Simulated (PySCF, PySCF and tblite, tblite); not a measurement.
# C₈H₁₀: a path driven as rotation about a bond, and NMR exchange, part 3 of 3

PySCF and tblite. Atoms count from 0. The steps go on from the part before.

### Step 10. Shieldings, start: PBE0/6-31++G**

Job settings and geometry (Å):

```
{"job": {"kind": "nmr", "xc": "PBE0", "basis": "6-31++G**", "pop": false}, "charge": 0, "multiplicity": 1}
C      2.571072    -0.378360    -0.013126
C      1.331851    -0.842102    -0.007827
C      0.096699    -0.046370    -0.187673
C     -1.166145    -0.866196    -0.129017
C     -1.890295    -1.082654     1.168783
C     -2.463465    -0.270570     0.332087
C      0.047392     1.367972     0.334013
C      0.114085     1.132123    -1.137187
H      2.800152     0.664589    -0.155258
H      3.416039    -1.030428     0.126183
H      1.161675    -1.901248     0.139387
H     -1.190463    -1.659225    -0.876909
H     -1.865825    -1.578249     2.107433
H     -3.266645     0.374927     0.073932
H     -0.886290     1.710075     0.756727
H      0.921266     1.751027     0.838043
H     -0.774353     1.310620    -1.724280
H      1.034492     1.350386    -1.656968
```

Log:

```text
coarse grid: 14888 points
cycle   1  E = -310.3729881551  dE =  1.359e+00  |g| = 4.186e-01  |ddm| = 7.343e+00
cycle   2  E = -310.3724753821  dE =  5.128e-04  |g| = 4.344e-01  |ddm| = 8.185e+00
cycle   3  E = -310.4247082449  dE = -5.223e-02  |g| = 4.344e-02  |ddm| = 5.113e+00
cycle   4  E = -310.4249623465  dE = -2.541e-04  |g| = 2.845e-02  |ddm| = 3.144e-01
cycle   5  E = -310.4251522557  dE = -1.899e-04  |g| = 7.906e-03  |ddm| = 1.422e-01
cycle   6  E = -310.4251672594  dE = -1.500e-05  |g| = 2.591e-03  |ddm| = 4.485e-02
cycle   7  E = -310.4251689639  dE = -1.704e-06  |g| = 2.680e-04  |ddm| = 1.000e-02
final grid: 143384 points
cycle   8  E = -310.3561675535  dE = -5.348e-05  |g| = 8.722e-03  |ddm| = 3.752e-01
cycle   9  E = -310.3561636168  dE =  3.937e-06  |g| = 9.662e-03  |ddm| = 1.499e-01
cycle  10  E = -310.3561889792  dE = -2.536e-05  |g| = 1.299e-03  |ddm| = 8.155e-02
cycle  11  E = -310.3561893779  dE = -3.987e-07  |g| = 3.625e-04  |ddm| = 6.801e-03
cycle  12  E = -310.3561894085  dE = -3.066e-08  |g| = 1.172e-04  |ddm| = 2.741e-03
cycle  13  E = -310.3561894118  dE = -3.297e-09  |g| = 3.001e-05  |ddm| = 7.649e-04
cycle  14  E = -310.3561894120  dE = -1.880e-10  |g| = 1.302e-05  |ddm| = 2.356e-04
converged SCF energy = -310.3561894120

GIAO shielding tensors (ppm)
atom      isotropic    diamagn.    paramagn.     s11        s22        s33       span
  0 C       94.279     258.918    -164.638     -6.492    106.051    183.279    189.770
  1 C       54.111     253.402    -199.291    -53.681     57.815    158.198    211.879
  2 C      169.780     269.409     -99.629    130.574    163.437    215.329     84.755
  3 C      172.932     256.134     -83.201    123.812    145.812    249.173    125.361
  4 C       82.481     262.195    -179.714    -45.644     97.649    195.439    241.083
  5 C       86.794     261.355    -174.560    -40.996    104.773    196.606    237.603
  6 C      178.255     247.025     -68.770    143.439    185.123    206.202     62.763
  7 C      175.453     253.422     -77.968    141.145    185.863    199.352     58.207
  8 H       26.986      32.750      -5.764     23.140     25.085     32.733      9.593
  9 H       26.730      29.068      -2.338     24.061     25.348     30.780      6.718
 10 H       24.595      30.677      -6.082     21.870     23.406     28.509      6.639
 11 H       29.527      29.811      -0.284     22.934     26.818     38.830     15.896
 12 H       24.221      29.849      -5.628     20.999     25.518     26.146      5.147
 13 H       24.571      28.983      -4.412     21.141     25.778     26.794      5.653
 14 H       31.450      33.402      -1.952     25.456     30.114     38.780     13.325
 15 H       31.456      32.629      -1.174     25.800     28.708     39.858     14.058
 16 H       30.923      33.890      -2.966     24.709     28.713     39.348     14.640
 17 H       31.058      33.328      -2.270     25.566     28.514     39.093     13.527
```

It took 25 s on 1 thread of AMD EPYC 7B13, shared host; peak memory 0.91 GiB.

This run: HOMO -6.68 eV, LUMO -0.21 eV; dipole 0.91 D.

### Step 11. Single-point energy, saddle of leg 1: PBE0/6-31++G**

Job settings and geometry (Å):

```
{"job": {"kind": "sp", "xc": "PBE0", "basis": "6-31++G**", "pop": false}, "charge": 0, "multiplicity": 1}
C      2.419957    -0.362068     0.307882
C      1.151902    -0.737053     0.256152
C      0.020960     0.064897    -0.259938
C     -1.326884    -0.616454    -0.218073
C     -1.672561    -1.570920     0.888089
C     -2.246686    -0.408062     0.952401
C      0.037815     1.563114    -0.037172
C      0.266149     1.017689    -1.405305
H      2.757205     0.601133    -0.037008
H      3.182045    -1.012307     0.701585
H      0.877110    -1.718730     0.619510
H     -1.768418    -0.779682    -1.200692
H     -1.516672    -2.545157     1.281397
H     -2.890139     0.279009     1.443656
H     -0.905134     2.047130     0.168380
H      0.873681     1.985527     0.499358
H     -0.520591     1.129454    -2.137094
H      1.260262     1.062479    -1.823128
```

Log:

```text
coarse grid: 14888 points
cycle   1  E = -310.3700290446  dE =  1.356e+00  |g| = 4.186e-01  |ddm| = 6.949e+00
cycle   2  E = -310.3698400117  dE =  1.890e-04  |g| = 4.324e-01  |ddm| = 7.700e+00
cycle   3  E = -310.4217629124  dE = -5.192e-02  |g| = 4.440e-02  |ddm| = 4.709e+00
cycle   4  E = -310.4220084230  dE = -2.455e-04  |g| = 3.062e-02  |ddm| = 3.467e-01
cycle   5  E = -310.4222339559  dE = -2.255e-04  |g| = 7.459e-03  |ddm| = 1.299e-01
cycle   6  E = -310.4222472502  dE = -1.329e-05  |g| = 2.454e-03  |ddm| = 2.996e-02
cycle   7  E = -310.4222487882  dE = -1.538e-06  |g| = 2.438e-04  |ddm| = 9.232e-03
final grid: 143384 points
cycle   8  E = -310.3534471736  dE = -6.591e-05  |g| = 8.857e-03  |ddm| = 3.830e-01
cycle   9  E = -310.3534434247  dE =  3.749e-06  |g| = 9.746e-03  |ddm| = 1.461e-01
cycle  10  E = -310.3534692878  dE = -2.586e-05  |g| = 1.329e-03  |ddm| = 8.496e-02
cycle  11  E = -310.3534697113  dE = -4.234e-07  |g| = 3.528e-04  |ddm| = 5.988e-03
cycle  12  E = -310.3534697409  dE = -2.966e-08  |g| = 1.063e-04  |ddm| = 1.433e-03
cycle  13  E = -310.3534697437  dE = -2.731e-09  |g| = 2.986e-05  |ddm| = 5.596e-04
cycle  14  E = -310.3534697439  dE = -2.146e-10  |g| = 6.171e-06  |ddm| = 2.183e-04
converged SCF energy = -310.3534697439
```

Wall time 13 s (1 thread of AMD EPYC 7B13, shared host); peak memory 0.67 GiB.

This run: HOMO -6.65 eV, LUMO -0.20 eV; dipole 0.83 D.

### Step 12. Shieldings, end: PBE0/6-31++G**

Job settings and geometry (Å):

```
{"job": {"kind": "nmr", "xc": "PBE0", "basis": "6-31++G**", "pop": false}, "charge": 0, "multiplicity": 1}
C      2.303432    -0.236931     0.584069
C      1.008326    -0.509203     0.585793
C     -0.033730     0.201928    -0.183974
C     -1.446349    -0.294470     0.000500
C     -1.750631    -1.726407     0.330308
C     -1.921124    -0.876917     1.299552
C      0.125964     1.687037    -0.425515
C      0.314658     0.733836    -1.557029
H      2.731540     0.559824    -0.001027
H      2.996821    -0.808371     1.176661
H      0.640377    -1.324091     1.196352
H     -2.160661     0.258474    -0.608820
H     -1.771005    -2.721297    -0.041078
H     -2.182492    -0.664157     2.306764
H     -0.766608     2.294980    -0.412342
H      0.993297     2.175424    -0.009206
H     -0.447971     0.687956    -2.320496
H      1.313467     0.559513    -1.926080
```

Log:

```text
coarse grid: 14888 points
cycle   1  E = -310.3722002413  dE =  1.360e+00  |g| = 4.157e-01  |ddm| = 1.141e+01
cycle   2  E = -310.3727634008  dE = -5.632e-04  |g| = 4.262e-01  |ddm| = 1.006e+01
cycle   3  E = -310.4232816573  dE = -5.052e-02  |g| = 4.443e-02  |ddm| = 5.770e+00
cycle   4  E = -310.4235228903  dE = -2.412e-04  |g| = 3.111e-02  |ddm| = 4.838e-01
cycle   5  E = -310.4237568153  dE = -2.339e-04  |g| = 7.314e-03  |ddm| = 1.780e-01
cycle   6  E = -310.4237693925  dE = -1.258e-05  |g| = 2.555e-03  |ddm| = 5.275e-02
cycle   7  E = -310.4237710727  dE = -1.680e-06  |g| = 2.511e-04  |ddm| = 2.440e-02
final grid: 143384 points
cycle   8  E = -310.3554435340  dE = -6.659e-05  |g| = 8.763e-03  |ddm| = 8.530e-01
cycle   9  E = -310.3554405046  dE =  3.029e-06  |g| = 9.517e-03  |ddm| = 1.639e-01
cycle  10  E = -310.3554652459  dE = -2.474e-05  |g| = 1.375e-03  |ddm| = 9.837e-02
cycle  11  E = -310.3554657016  dE = -4.557e-07  |g| = 3.577e-04  |ddm| = 9.600e-03
cycle  12  E = -310.3554657321  dE = -3.046e-08  |g| = 1.045e-04  |ddm| = 2.497e-03
cycle  13  E = -310.3554657347  dE = -2.623e-09  |g| = 3.094e-05  |ddm| = 1.061e-03
cycle  14  E = -310.3554657349  dE = -2.361e-10  |g| = 4.168e-06  |ddm| = 4.120e-04
converged SCF energy = -310.3554657349

GIAO shielding tensors (ppm)
atom      isotropic    diamagn.    paramagn.     s11        s22        s33       span
  0 C       95.396     252.738    -157.341     -4.208    105.815    184.582    188.789
  1 C       59.993     256.138    -196.145    -53.540     55.753    177.766    231.307
  2 C      173.879     267.723     -93.844    138.506    164.585    218.546     80.041
  3 C      171.294     245.553     -74.259    128.177    134.634    251.071    122.894
  4 C       82.420     263.011    -180.591    -44.888     97.424    194.725    239.613
  5 C       82.407     263.279    -180.872    -44.677     96.963    194.935    239.611
  6 C      175.204     255.233     -80.029    140.229    185.577    199.807     59.577
  7 C      174.699     255.030     -80.331    139.066    185.533    199.499     60.432
  8 H       27.047      32.672      -5.625     23.325     24.998     32.818      9.493
  9 H       26.870      28.083      -1.213     24.290     25.188     31.133      6.844
 10 H       25.090      33.326      -8.235     21.791     22.771     30.709      8.918
 11 H       30.747      27.422       3.325     23.028     29.431     39.781     16.753
 12 H       24.135      30.029      -5.894     20.949     25.435     26.022      5.073
 13 H       24.150      30.224      -6.074     20.972     25.457     26.020      5.048
 14 H       30.911      33.011      -2.101     25.491     27.932     39.309     13.818
 15 H       31.043      34.046      -3.003     25.668     28.708     38.754     13.086
 16 H       30.901      32.874      -1.973     25.499     27.919     39.285     13.786
 17 H       31.054      34.003      -2.949     25.687     28.722     38.752     13.065
```

Run time: 25 s. Hardware: 1 thread of AMD EPYC 7B13, shared host; peak memory 0.88 GiB.

In short: HOMO -6.56 eV, LUMO -0.44 eV; dipole 0.71 D.

### Step 13. Second level: PBE0/6-31++G** + D3(BJ)

Job settings and geometry (Å):

```
{"job": {"smiles": "C=CC1(C2C=C2)CC1", "charge": 0, "mult": 1, "motion": "rotation", "what": "crowded single bond", "atoms": [2, 3], "drives": [{"terms": [["t", [1, 2, 3, 4], 0.1111111111111111], ["t", [1, 2, 3, 5], 0.1111111111111111], ["t", [1, 2, 3, 11], 0.1111111111111111], ["t", [6, 2, 3, 4], 0.1111111111111111], ["t", [6, 2, 3, 5], 0.1111111111111111], ["t", [6, 2, 3, 11], 0.1111111111111111], ["t", [7, 2, 3, 4], 0.1111111111111111], ["t", [7, 2, 3, 5], 0.1111111111111111], ["t", [7, 2, 3, 11], 0.1111111111111111]], "by": -120, "n": 8}], "study": "path", "level": {"kind": "nmr", "xc": "PBE0", "basis": "6-31++G**", "wide": true}, "fields": [300, 400, 900], "first": 0, "seed": 203, "kind": "pathvar"}, "charge": 0, "multiplicity": 1}
C      2.571072    -0.378360    -0.013126
C      1.331851    -0.842102    -0.007827
C      0.096699    -0.046370    -0.187673
C     -1.166145    -0.866196    -0.129017
C     -1.890295    -1.082654     1.168783
C     -2.463465    -0.270570     0.332087
C      0.047392     1.367972     0.334013
C      0.114085     1.132123    -1.137187
H      2.800152     0.664589    -0.155258
H      3.416039    -1.030428     0.126183
H      1.161675    -1.901248     0.139387
H     -1.190463    -1.659225    -0.876909
H     -1.865825    -1.578249     2.107433
H     -3.266645     0.374927     0.073932
H     -0.886290     1.710075     0.756727
H      0.921266     1.751027     0.838043
H     -0.774353     1.310620    -1.724280
H      1.034492     1.350386    -1.656968
```

Log:

```text
stationary points (kcal/mol above the start)
  n  kind          group   xTB      DFT    lowest mode
  0  minimum      C1       0.00     0.00      48.4
  1  saddle       C1       1.08     1.75     -52.6
  2  minimum      Cs       0.25     0.54       9.4

GFN2-xTB energies: T/K, barrier G, reaction G (kcal/mol), k forward, k back (1/s)
 150.00     1.23     0.06   5.06e+10   1.24e+11
 200.00     1.34    -0.01   1.43e+11   2.78e+11
 250.00     1.47    -0.08   2.72e+11   4.61e+11
 298.15     1.60    -0.15   4.19e+11   6.48e+11
 350.00     1.75    -0.23    5.9e+11   8.53e+11
 400.00     1.90    -0.30    7.6e+11   1.05e+12
 500.00     2.23    -0.44    1.1e+12   1.42e+12

PBE0/pcSseg-1 + D3(BJ) energies: T/K, barrier G, reaction G (kcal/mol), k forward, k back (1/s)
 150.00     1.95     0.44    4.5e+09   3.96e+10
 200.00     2.06     0.37   2.33e+10   1.18e+11
 250.00     2.19     0.30   6.38e+10   2.32e+11
 298.15     2.32     0.23   1.24e+11   3.65e+11
 350.00     2.47     0.16   2.09e+11   5.23e+11
 400.00     2.63     0.09   3.07e+11   6.83e+11
 500.00     2.95    -0.05   5.33e+11   1.01e+12

PBE0/6-31++G** + D3(BJ) energies: T/K, barrier G, reaction G (kcal/mol), k forward, k back (1/s)
 150.00     1.89     0.35    5.5e+09   3.54e+10
 200.00     2.00     0.28   2.71e+10   1.08e+11
 250.00     2.13     0.20    7.2e+10   2.17e+11
 298.15     2.26     0.14   1.37e+11   3.45e+11
 350.00     2.41     0.06   2.28e+11   4.98e+11
 400.00     2.57    -0.01   3.31e+11   6.54e+11
 500.00     2.89    -0.15   5.66e+11   9.75e+11
```

It took 2.5 min on 1 thread of AMD EPYC 7B13, shared host; peak memory 0.91 GiB. This counts the runs that the step sums up.

Barriers by level (kcal/mol; entropies in cal/(mol K)). Zero-point and thermal terms come from xTB in every row. ΔG‡ leaves symmetry out; the rate counts one path; effective ΔG‡, where given, is the barrier that would give that rate by Eyring's equation alone:

```
                  level   ΔE‡  with zero-point   ΔH‡   ΔS‡  ΔG‡ (298 K)  ΔE of reaction  k at 298 K (1/s)  effective ΔG‡
               GFN2-xTB  1.08             1.03  0.50  -3.7         1.60            0.25           4.2e+11           1.60
 PBE0/pcSseg-1 + D3(BJ)  1.80             1.75  1.22  -3.7         2.32            0.63           1.2e+11           2.32
PBE0/6-31++G** + D3(BJ)  1.74             1.69  1.16  -3.7         2.26            0.54           1.4e+11           2.26
```

### Step 14. Results

This closing draws on all 3 parts.

```
                        quantity                             value
barrier (PBE0/pcSseg-1 + D3(BJ))  ΔE‡ 1.8, ΔG‡(298 K) 2.3 kcal/mol
              barrier (GFN2-xTB)                  ΔE‡ 1.1 kcal/mol
                   rate at 298 K                       1.2e+11 s⁻¹
                 end of the path       0.6 kcal/mol from the start
```

DFT puts the top 1.8 kcal/mol above the start (xTB: 1.1); the rate from the DFT barrier is 1.2e+11 s⁻¹ at 298 K. An error of 1.4 kcal/mol changes that rate tenfold.
